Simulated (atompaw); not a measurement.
# Er: generating and testing a PAW (atompaw) potential

Task: generate the file, and judge it by its logarithmic derivatives, its ghosts and its cutoff.

Program: atompaw 4.2.0.5. Reference atom: PBEsol, scalar-relativistic, spherical and spin-unpolarised. All values are calculated.

**1. The design**

The settings as typed:

```
element                 : erbium (Er, Z = 68)
type                    : PAW
frozen core             : [Kr] 4d10
valence charge          : 22
reference configuration : 4f12 5s2 5p6 5d0 6s0.5 6p0 (charge +1.5)
partial waves           : 5s (bound): rc 1.90 bohr; 6s (bound): rc 2.70 bohr; 5p (bound): rc 2.35 bohr; 6p (bound, empty): rc 2.70 bohr; 5d (bound, empty): rc 2.70 bohr; 5d channel at 0.55 Ry: rc 2.70 bohr; 4f (bound): rc 0.90 bohr; 4f channel at 0.15 Ry: rc 0.90 bohr
local potential         : bessel scheme, radius 1.95 bohr
core correction         : smooth core density matched at 2.30 bohr
augmentation charge     : besselshape compensation charge, radius 2.70 bohr; PAW radius 2.70 bohr; waves and projectors: custom polynom gramschmidtortho
```

The nodes and maxima of the atom's own shells, from an earlier all-electron run, set the scale for the radii.

All-electron outer shells of the reference configuration (PBEsol, scalar-relativistic, ld1.x):

```json
{"shell": "4p", "level (eV)": "-324.51", "outermost node (bohr)": "0.27", "outermost maximum (bohr)": "0.49"}
{"shell": "4d", "level (eV)": "-175.51", "outermost node (bohr)": "0.25", "outermost maximum (bohr)": "0.51"}
{"shell": "5s", "level (eV)": "-62.34", "outermost node (bohr)": "0.60", "outermost maximum (bohr)": "1.11"}
{"shell": "5p", "level (eV)": "-36.82", "outermost node (bohr)": "0.65", "outermost maximum (bohr)": "1.28"}
{"shell": "4f", "level (eV)": "-13.49", "outermost node (bohr)": "–", "outermost maximum (bohr)": "0.51"}
{"shell": "6s", "level (eV)": "-11.82", "outermost node (bohr)": "1.50", "outermost maximum (bohr)": "3.06"}
{"shell": "5d", "level (eV)": "-9.93", "outermost node (bohr)": "0.73", "outermost maximum (bohr)": "1.93"}
{"shell": "6p", "level (eV)": "-7.78", "outermost node (bohr)": "1.82", "outermost maximum (bohr)": "3.93"}
```

**2. Generation**

Input file Er.input:

```
Er 68
GGA-PBESOL scalarrelativistic loggrid 2001 logderivrange -7 5 301
6 6 5 4 0 0
6 0 0.5
6 1 0
5 2 0
4 3 12
0 0 0
c
c
c
c
v
v
c
c
c
v
v
c
c
v
v
3
2.70 2.70 1.95 2.30
n
n
y
0.55
n
y
0.15
n
custom polynom gramschmidtortho besselshape
bessel
1.90
2.70
2.35
2.70
2.70
2.70
0.90
0.90
PWSCFOUT
UPFDX 0.0125d0 UPFXMIN -7.d0 UPFZMESH 68.d0
END
```

Run with:

```bash
$ atompaw < Er.input > Er.log
```

What the program wrote to the file Er (summary file):

```text
 Completed calculations for Er (AE)

 Exchange-correlation type: GGA, Perdew-Burke-Ernzerhof modified (PBEsol)

 Radial integration grid is logarithmic 
 r0 =   9.9947729E-05 h =   6.7964456E-03   n =      2001 rmax =   8.0000000E+01

 Scalar relativistic calculation

 AEatom converged in  34 iterations
   nz     =  68.00
   delta  =       2.005008072995E-15

 All Electron Orbital energies:         
  n  l      occupancy      energy
  1  0      2.0000000E+00 -4.2162292E+03
  2  0      2.0000000E+00 -7.0895919E+02
  3  0      2.0000000E+00 -1.5941631E+02
  4  0      2.0000000E+00 -3.2030652E+01
  5  0      2.0000000E+00 -4.5821861E+00
  6  0      5.0000000E-01 -8.6862547E-01
  2  1      6.0000000E+00 -6.2717118E+02
  3  1      6.0000000E+00 -1.3454236E+02
  4  1      6.0000000E+00 -2.3850918E+01
  5  1      6.0000000E+00 -2.7061433E+00
  6  1      0.0000000E+00 -5.7214663E-01
  3  2      1.0000000E+01 -1.0340774E+02
  4  2      1.0000000E+01 -1.2900156E+01
  5  2      0.0000000E+00 -7.3024811E-01
  4  3      1.2000000E+01 -9.9188881E-01

 Total energy
   Total                    :   -26163.50744450094498

 ---
 Completed calculations for Er (SC)

 Exchange-correlation type: GGA, Perdew-Burke-Ernzerhof modified (PBEsol)

 Radial integration grid is logarithmic 
 r0 =   9.9947729E-05 h =   6.7964456E-03   n =      2001 rmax =   8.0000000E+01

 Scalar relativistic calculation

 SCatom converged in   3 iterations
   nz     =  68.00
   delta  =       4.037171897242E-17

 Valence Electron Orbital energies:         
  n  l      occupancy      energy
   5  0      2.0000000E+00 -4.5821861E+00
   6  0      5.0000000E-01 -8.6862547E-01
   5  1      6.0000000E+00 -2.7061433E+00
   6  1      0.0000000E+00 -5.7214663E-01
   5  2      0.0000000E+00 -7.3024811E-01
   4  3      1.2000000E+01 -9.9188881E-01

 Total energy
   Total                    :   -26163.50744450724233
   Valence                  :     -876.87146477039710

 PAW parameters: 
       lmax =            3
         rc =    2.7111181019884247     
        irc =         1503
   rc_shape =    2.7111181019884247     
    rc_vloc =    1.9564224534494601     
    rc_core =    2.3030628447699391     
   Vloc: truncated form - Vps(r)=A.sin(qr)/r for r<rc
   Projector type: polynomial pseudization + Gram-Schmidt ortho.
   Bessel compensation charge shape zeroed at rc

 Number of basis functions     8
 No.   n  nodes  l      Energy         Cp coeff         Occ
  1    5    4    0   -0.4582186E+01  0.1000000E+01  0.2000000E+01
  2    6    5    0   -0.8686255E+00  0.1418163E+01  0.5000000E+00
  3    5    3    1   -0.2706143E+01  0.1000000E+01  0.6000000E+01
  4    6    4    1   -0.5721466E+00  0.4479625E+02  0.0000000E+00
  5    5    2    2   -0.7302481E+00  0.1000000E+01  0.0000000E+00
  6  999    3    2    0.5500000E+00  0.2793979E-01  0.0000000E+00
  7    4    0    3   -0.9918888E+00  0.1000000E+01  0.1200000E+02
  8  999    1    3    0.1500000E+00  0.3156420E-01  0.0000000E+00

 Eigenvalues of overlap operator (in the basis of projectors):
    1        7.97953284E-02
    2        3.96814412E-01
    3        1.14943241E+00
    4        1.16477010E+00
    5        3.56002937E+00
    6        1.19428469E+01
    7        3.45943710E+01
    8        6.91219158E+03

 Orbital leakage outside PAW augmentation regions
   orb  is_core?  %out_of_sphere
   1 0    T           0.00
   2 0    T           0.00
   3 0    T           0.00
   4 0    T           0.00
   5 0    F           0.46
   6 0    F          74.25
   2 1    T           0.00
   3 1    T           0.00
   4 1    T           0.00
   5 1    F           2.79
   6 1    F          90.71
   3 2    T           0.00
   4 2    T           0.00
   5 2    F          38.34
   4 3    F           0.90

 Summary of PAW energies
   Total valence energy     :   -876.87152531313654
   Smooth energy            :    166.17319528052184
   One center               :  -1043.04472059365844
   Smooth kinetic           :    206.69784726109600
   Vloc energy              :    -19.97619665435598
   Smooth exch-corr         :    -23.95885415035309
   One-center xc            :   -522.46218674065358
```

It took 19 s on 1 thread of Intel Xeon Platinum 8259CL at 2.50GHz, shared host.

All-electron and pseudo partial waves u(r) = r·R(r), from the program's wave files:

| r (bohr) | 5d AE | 5d PS |
| --- | --- | --- |
| 0.104 | 0.1554 | 0.0003 |
| 0.208 | 0.0649 | 0.0028 |
| 0.312 | -0.1504 | 0.0091 |
| 0.415 | -0.2523 | 0.0210 |
| 0.519 | -0.2287 | 0.0398 |
| 0.623 | -0.1309 | 0.0661 |
| 0.727 | -0.0044 | 0.1003 |
| 0.831 | 0.1237 | 0.1418 |
| 0.935 | 0.2407 | 0.1898 |
| 1.038 | 0.3404 | 0.2423 |
| 1.142 | 0.4238 | 0.2985 |
| 1.246 | 0.4909 | 0.3558 |
| 1.350 | 0.5432 | 0.4120 |
| 1.454 | 0.5827 | 0.4649 |
| 1.558 | 0.6113 | 0.5124 |
| 1.662 | 0.6308 | 0.5530 |
| 1.765 | 0.6425 | 0.5851 |
| 1.869 | 0.6480 | 0.6089 |
| 1.973 | 0.6483 | 0.6238 |
| 2.077 | 0.6442 | 0.6306 |
| 2.181 | 0.6367 | 0.6301 |
| 2.285 | 0.6263 | 0.6237 |
| 2.388 | 0.6139 | 0.6131 |
| 2.492 | 0.5996 | 0.5994 |
| 2.596 | 0.5839 | 0.5839 |
| 2.700 | 0.5672 | 0.5672 |

**3. Scattering by logarithmic derivatives**

Taken from the files of the generation run. The phase is arctan(r·u′/u) with u = r·R, unwrapped, with energies in Ry. A pole is an energy at which the radial function vanishes at the test radius. The pseudo phase is shifted by a multiple of π to meet the all-electron one at the reference energy. Levels narrower than the energy grid can be missing from the poles. The last column is the largest difference on the grid between −1 and +1 Ry.

| channel | radius (bohr) | reference (Ry) | poles AE | poles PS | window around the reference with phases within 0.05 rad (Ry) | largest difference near zero (rad) |
| --- | --- | --- | --- | --- | --- | --- |
| s | 2.71 | -0.87 | -4.52, 2.29 | -4.52, 2.13 | below 3.7 | 0.006 |
| p | 2.71 | -0.57 | -2.51, 3.86 | -2.51, 4.14 | the whole range | 0.022 |
| d | 2.71 | -0.73 | 0.20 | 0.20 | below 2.5 | 0.000 |
| f | 2.71 | -0.99 | -0.96, 3.37 | -0.96, 3.40 | the whole range | 0.001 |

Phases (rad) along the scan:

| E (Ry) | p AE | p PS | s AE | s PS |
| --- | --- | --- | --- | --- |
| -7.00 | 1.413 | 1.413 | 1.407 | 1.406 |
| -6.52 | 1.405 | 1.405 | 1.397 | 1.397 |
| -6.04 | 1.396 | 1.396 | 1.385 | 1.384 |
| -5.56 | 1.384 | 1.385 | 1.367 | 1.366 |
| -5.08 | 1.370 | 1.371 | 1.328 | 1.327 |
| -4.60 | 1.351 | 1.352 | -1.202 | -1.202 |
| -4.12 | 1.323 | 1.323 | -1.745 | -1.745 |
| -3.64 | 1.271 | 1.271 | -1.788 | -1.788 |
| -3.16 | 1.097 | 1.099 | -1.823 | -1.824 |
| -2.68 | -1.349 | -1.349 | -1.867 | -1.867 |
| -2.20 | -1.700 | -1.699 | -1.928 | -1.929 |
| -1.72 | -1.788 | -1.788 | -2.030 | -2.030 |
| -1.24 | -1.861 | -1.861 | -2.235 | -2.235 |
| -0.76 | -1.957 | -1.957 | -2.768 | -2.768 |
| -0.28 | -2.123 | -2.123 | -3.760 | -3.763 |
| 0.20 | -2.508 | -2.504 | -4.283 | -4.288 |
| 0.68 | -3.415 | -3.394 | -4.486 | -4.492 |
| 1.16 | -4.129 | -4.110 | -4.589 | -4.596 |
| 1.64 | -4.403 | -4.388 | -4.653 | -4.662 |
| 2.12 | -4.530 | -4.517 | -4.699 | -4.711 |
| 2.60 | -4.604 | -4.592 | -4.736 | -4.754 |
| 3.08 | -4.654 | -4.641 | -4.769 | -4.796 |
| 3.56 | -4.692 | -4.677 | -4.802 | -4.846 |
| 4.04 | -4.724 | -4.707 | -4.839 | -4.917 |
| 4.52 | -4.752 | -4.732 | -4.884 | -5.054 |
| 5.00 | -4.780 | -4.756 | -4.948 | -5.493 |

**4. Plane-wave convergence, by spherical Bessel functions**

A separate test, outside the generator: the pseudo-atom's Hamiltonian at the reference potential is diagonalised in spherical Bessel functions j_l(qr) that vanish at 20 bohr, with q² up to the cutoff.

All-electron valence levels (Ry): 5s -4.5822, 6s -0.8686, 5p -2.7061, 6p -0.5721, 5d -0.7302, 4f -0.9919. The lowest levels of each channel (Ry) by cutoff; the last column sums, over occupied levels, occupation times the distance from the level at 400 Ry. A positive value at high cutoff is not a bound level.

| cutoff (Ry) | s #1 | s #2 | p #1 | p #2 | d #1 | f #1 | Σ f·Δε (mRy) |
| --- | --- | --- | --- | --- | --- | --- | --- |
| 8 | -4.5281 | -0.8683 | -2.6132 | -0.5701 | -0.7138 | -0.1800 | 10407.3 |
| 15 | -4.5816 | -0.8686 | -2.7051 | -0.5720 | -0.7298 | -0.1805 | 9742.7 |
| 25 | -4.5820 | -0.8686 | -2.7060 | -0.5721 | -0.7302 | -0.1808 | 9732.3 |
| 40 | -4.5822 | -0.8686 | -2.7061 | -0.5721 | -0.7302 | -0.1812 | 9727.2 |
| 55 | -4.5822 | -0.8686 | -2.7061 | -0.5721 | -0.7302 | -0.1818 | 9719.1 |
| 90 | -4.5822 | -0.8686 | -2.7061 | -0.5721 | -0.7302 | -0.4742 | 6210.8 |
| 120 | -4.5822 | -0.8686 | -2.7061 | -0.5721 | -0.7302 | -0.9361 | 667.3 |
| 180 | -4.5822 | -0.8686 | -2.7061 | -0.5721 | -0.7302 | -0.9807 | 132.2 |
| 260 | -4.5822 | -0.8686 | -2.7061 | -0.5721 | -0.7302 | -0.9909 | 9.7 |
| 400 | -4.5822 | -0.8686 | -2.7061 | -0.5721 | -0.7302 | -0.9918 | 0.0 |

The sum stays within 10 mRy from 260 Ry and within 1 mRy only somewhere over 300 Ry. The sum leaves out empty levels, which can need more. Ghost test: no level below the all-electron spectrum of its channel (s, p, d, f tested).

**5. Outcome**

| quantity | value |
| --- | --- |
| cutoffs for 10 and 1 mRy, occupied levels | 260 Ry and over 300 Ry |
| bound ghosts | none found |
| largest phase difference near zero energy, channels read | 0.022 rad |
| lowest eigenvalue of the overlap (Bessel basis) | 0.535 (s) |
| share of valence orbitals outside the PAW sphere | 5s 0 %, 6s 74 %, 5p 3 %, 6p 91 %, 5d 38 %, 4f 1 % |
| UPF file | written |

**Reading.** The potential is very hard: the looser tolerance needs 260 Ry. The tighter tolerance needs over 300 Ry, and converged work needs a cutoff nearer that. The slowest occupied level is 4f: taken alone it needs 260 Ry to come within 1 mRy, against 18 Ry for 5p. The Bessel-basis test finds no level below the valence levels. Near zero energy the phases of the channels with partial waves agree within 0.022 rad. These are tests on the free atom; a crystal test is still owed.
